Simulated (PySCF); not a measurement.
**CH2AsNO (SMILES C1=N[AsH]O1), step by step**

Wanted: a structure relaxation (HF/pc-1), then vibrational wavenumbers, then the energy (CCSD(T)/def2-SVP), then the vertical excitations (TD-M05-2X/6-311G*) of CH2AsNO. The job is set up through a Python script.

The results are computed with PySCF 2.14.0.

**1. Starting point**

CH2AsNO: 6 atoms, total charge 0, spin state singlet. SMILES: `C1=N[AsH]O1`. The shape comes from a force field and isn't a relaxed structure. The run starts from this shape.

Bond lengths: C1–N2 1.393 Å, N2–As3 1.835 Å, C1–O4 1.404 Å, As3–O4 1.797 Å, C1–H5 1.054 Å, As3–H6 1.599 Å. Angles: C1–N2–As3 96.5°, N2–C1–O4 95.5°, N2–As3–O4 69.5°, C1–O4–As3 97.7°, N2–C1–H5 130.1°, O4–C1–H5 133.7°, N2–As3–H6 90.6°, O4–As3–H6 89.5°.

**2. A geometry optimisation at HF/pc-1 (density fitting) (run 1)**

The input, geometry.xyz:

```xyz
6

C      0.454600    -0.402700    -0.757500
N      0.044200     0.916400    -0.581000
As    -1.144300     0.583000     0.776200
O     -0.493400    -0.957000     0.117000
H      1.137600    -0.814300    -1.446900
H      0.043300     0.610600     1.846100
```

The input, job.py:

```python
from pyscf import gto, scf
from pyscf import df
from pyscf.geomopt.geometric_solver import kernel as optimise

mol = gto.Mole()
mol.atom = 'geometry.xyz'
mol.basis = 'pc-1'
mol.max_memory = 1860
mol.verbose = 4
mol.build()

hf = scf.RHF(mol)
hf = hf.density_fit(auxbasis=df.aug_etb(mol, beta=2.0))
converged, mol_eq = optimise(hf, maxsteps=100)
print('converged:', converged)
print(mol_eq.tostring())

hf.reset(mol_eq)
mol = mol_eq
hf.kernel()
e_tot = hf.e_tot
print('E(%s) = %.9f' % ('HF', e_tot))
```

Command:

```
$ OMP_NUM_THREADS=1 python job.py
```

Standard output:

```text
PySCF version 2.14.0

[INPUT] num. atoms = 6
[INPUT] num. electrons = 56
[INPUT] charge = 0
[INPUT] spin (= nelec alpha-beta = 2S) = 0
[INPUT] symmetry False subgroup None
[INPUT] Mole.unit = angstrom
[INPUT] Symbol           X                Y                Z      unit          X                Y                Z       unit  Magmom
[INPUT]  1 C      0.454600000000  -0.402700000000  -0.757500000000 AA    0.859069496227  -0.760992710362  -1.431467539358 Bohr   0.0
[INPUT]  2 N      0.044200000000   0.916400000000  -0.581000000000 AA    0.083525894706   1.731745020551  -1.097930878372 Bohr   0.0
[INPUT]  3 As    -1.144300000000   0.583000000000   0.776200000000 AA   -2.162413604340   1.101710330621   1.466805417887 Bohr   0.0
[INPUT]  4 O     -0.493400000000  -0.957000000000   0.117000000000 AA   -0.932390869860  -1.808467901209   0.221097956574 Bohr   0.0
[INPUT]  5 H      1.137600000000  -0.814300000000  -1.446900000000 AA    2.149752439305  -1.538803983233  -2.734244729633 Bohr   0.0
[INPUT]  6 H      0.043300000000   0.610600000000   1.846100000000 AA    0.081825141194   1.153866771659   3.488623398560 Bohr   0.0

nuclear repulsion = 262.979634309342
number of shells = 16
number of NR pGTOs = 163
number of NR cGTOs = 79
basis = pc-1
ecp = {}
ETB for C: l = 0, exps = 0.32116 * 2^n , n = 0..12
ETB for C: l = 1, exps = 0.29564658902141927 * 2^n , n = 0..9
ETB for C: l = 2, exps = 0.27216 * 2^n , n = 0..7
ETB for C: l = 3, exps = 0.659890900073641 * 2^n , n = 0..3
ETB for C: l = 4, exps = 1.6 * 2^n , n = 0..0
ETB for H: l = 0, exps = 0.2122 * 2^n , n = 0..6
ETB for H: l = 1, exps = 0.6514598989960932 * 2^n , n = 0..3
ETB for H: l = 2, exps = 2.0 * 2^n , n = 0..0
ETB for N: l = 0, exps = 0.45674 * 2^n , n = 0..12
ETB for N: l = 1, exps = 0.42270165365183987 * 2^n , n = 0..9
ETB for N: l = 2, exps = 0.3912 * 2^n , n = 0..7
ETB for N: l = 3, exps = 0.8391424193782603 * 2^n , n = 0..3
ETB for N: l = 4, exps = 1.8 * 2^n , n = 0..0
ETB for O: l = 0, exps = 0.614 * 2^n , n = 0..12
ETB for O: l = 1, exps = 0.5483615230849079 * 2^n , n = 0..9
ETB for O: l = 2, exps = 0.48974 * 2^n , n = 0..7
ETB for O: l = 3, exps = 0.9896868191503816 * 2^n , n = 0..3
ETB for O: l = 4, exps = 2.0 * 2^n , n = 0..0
ETB for As: l = 0, exps = 0.26906 * 2^n , n = 0..19
ETB for As: l = 1, exps = 0.2414426217551491 * 2^n , n = 0..17
ETB for As: l = 2, exps = 0.21666 * 2^n , n = 0..15
ETB for As: l = 3, exps = 0.32113884847523505 * 2^n , n = 0..11
ETB for As: l = 4, exps = 0.476 * 2^n , n = 0..9
Create scanner for <class 'pyscf.df.grad.rhf.Gradients'>
Create scanner for <class 'pyscf.df.df_jk.DFRHF'>

maxiter                   100
----------------------------------------------------------
Custom engine selected.
Bonds will be generated from interatomic distances less than 1.20 times sum of covalent radii
18 internal coordinates being used (instead of 18 Cartesians)
Internal coordinate system (atoms numbered from 1):
Distance 1-2
Distance 1-4
Distance 1-5
Distance 2-3
Distance 3-4
Distance 3-6
Angle 2-1-5
Angle 4-1-5
Angle 1-2-3
Angle 2-3-4
Angle 2-3-6
Angle 4-3-6
Angle 1-4-3
Out-of-Plane 1-2-4-5
Dihedral 4-1-2-3
Dihedral 5-1-2-3
Dihedral 2-1-4-3
Dihedral 5-1-4-3
Dihedral 1-2-3-4
Dihedral 1-2-3-6
Dihedral 2-3-4-1
Dihedral 6-3-4-1
Translation-X 1-6
Translation-Y 1-6
Translation-Z 1-6
Rotation-A 1-6
Rotation-B 1-6
Rotation-C 1-6
> ===== Optimization Info: ====
> Job type: Energy minimization
> Maximum number of optimization cycles: 100
> Initial / maximum trust radius (Angstrom): 0.100 / 0.300
> Convergence Criteria:
> Will converge when all 5 criteria are reached:
>  |Delta-E| < 1.00e-06
>  RMS-Grad  < 3.00e-04
>  Max-Grad  < 4.50e-04
>  RMS-Disp  < 1.20e-03
>  Max-Disp  < 1.80e-03
> === End Optimization Info ===

Geometry optimization cycle 1
Cartesian coordinates (Angstrom)
 Atom        New coordinates             dX        dY        dZ
   C   0.454600  -0.402700  -0.757500    0.000000  0.000000  0.000000
   N   0.044200   0.916400  -0.581000    0.000000  0.000000  0.000000
  As  -1.144300   0.583000   0.776200    0.000000  0.000000  0.000000
   O  -0.493400  -0.957000   0.117000    0.000000  0.000000  0.000000
   H   1.137600  -0.814300  -1.446900    0.000000  0.000000  0.000000
   H   0.043300   0.610600   1.846100    0.000000  0.000000  0.000000

WARN: Mole.unit (angstrom) is changed to Bohr

New geometry
   1 C      0.454600000000  -0.402700000000  -0.757500000000 AA    0.859069496227  -0.760992710362  -1.431467539358 Bohr
   2 N      0.044200000000   0.916400000000  -0.581000000000 AA    0.083525894706   1.731745020551  -1.097930878372 Bohr
   3 As    -1.144300000000   0.583000000000   0.776200000000 AA   -2.162413604340   1.101710330621   1.466805417887 Bohr
   4 O     -0.493400000000  -0.957000000000   0.117000000000 AA   -0.932390869860  -1.808467901209   0.221097956574 Bohr
   5 H      1.137600000000  -0.814300000000  -1.446900000000 AA    2.149752439305  -1.538803983233  -2.734244729633 Bohr
   6 H      0.043300000000   0.610600000000   1.846100000000 AA    0.081825141194   1.153866771659   3.488623398560 Bohr

******** <class 'pyscf.scf.hf.DFRHF_Scanner'> ********
method = DFRHF_Scanner
initial guess = minao
damping factor = 0
level_shift factor = 0
[... 39 lines left out ...]
converged SCF energy = -2402.25386282204
[... 13 lines left out ...]
Step    0 : Gradient = 1.297e-01/2.540e-01 (rms/max) Energy = -2402.2538628220
[... 60 lines left out ...]
converged SCF energy = -2402.31031196544
[... 72 lines left out ...]
converged SCF energy = -2402.32110340092
[... 72 lines left out ...]
converged SCF energy = -2402.32331131222
[... 70 lines left out ...]
converged SCF energy = -2402.32365284325
[... 70 lines left out ...]
converged SCF energy = -2402.32401903517
[... 68 lines left out ...]
converged SCF energy = -2402.32403220634
[... 64 lines left out ...]
converged SCF energy = -2402.32403439329
[... 62 lines left out ...]
converged SCF energy = -2402.32403468364
[... 15 lines left out ...]
Converged! =D
[... 1 line left out ...]
converged: True
[... 51 lines left out ...]
converged SCF energy = -2402.32403468366
E(HF) = -2402.324034684
```

Wall time 23 s (1 thread of Arm Neoverse V1, shared host); peak memory 0.23 GiB.

Step by step:

```csv
step,energy from the first frame kept (eV),largest force (eV/Å)
0,0.0000,13.0627
1,-1.5361,3.8222
2,-1.8297,3.5738
3,-1.8898,1.1916
4,-1.8991,0.6229
5,-1.9090,0.1555
6,-1.9094,0.0453
7,-1.9095,0.0119
8,-1.9095,0.0038
```

After the run. Bond lengths: C1–N2 1.262 Å, N2–As3 1.898 Å, C1–O4 1.326 Å, As3–O4 1.909 Å, C1–H5 1.082 Å, As3–H6 1.513 Å. Angles: C1–N2–As3 88.5°, N2–C1–O4 115.1°, N2–As3–O4 70.1°, C1–O4–As3 86.2°, N2–C1–H5 126.5°, O4–C1–H5 118.3°, N2–As3–H6 97.9°, O4–As3–H6 95.0°.

(Continued in part 2 of 4.)
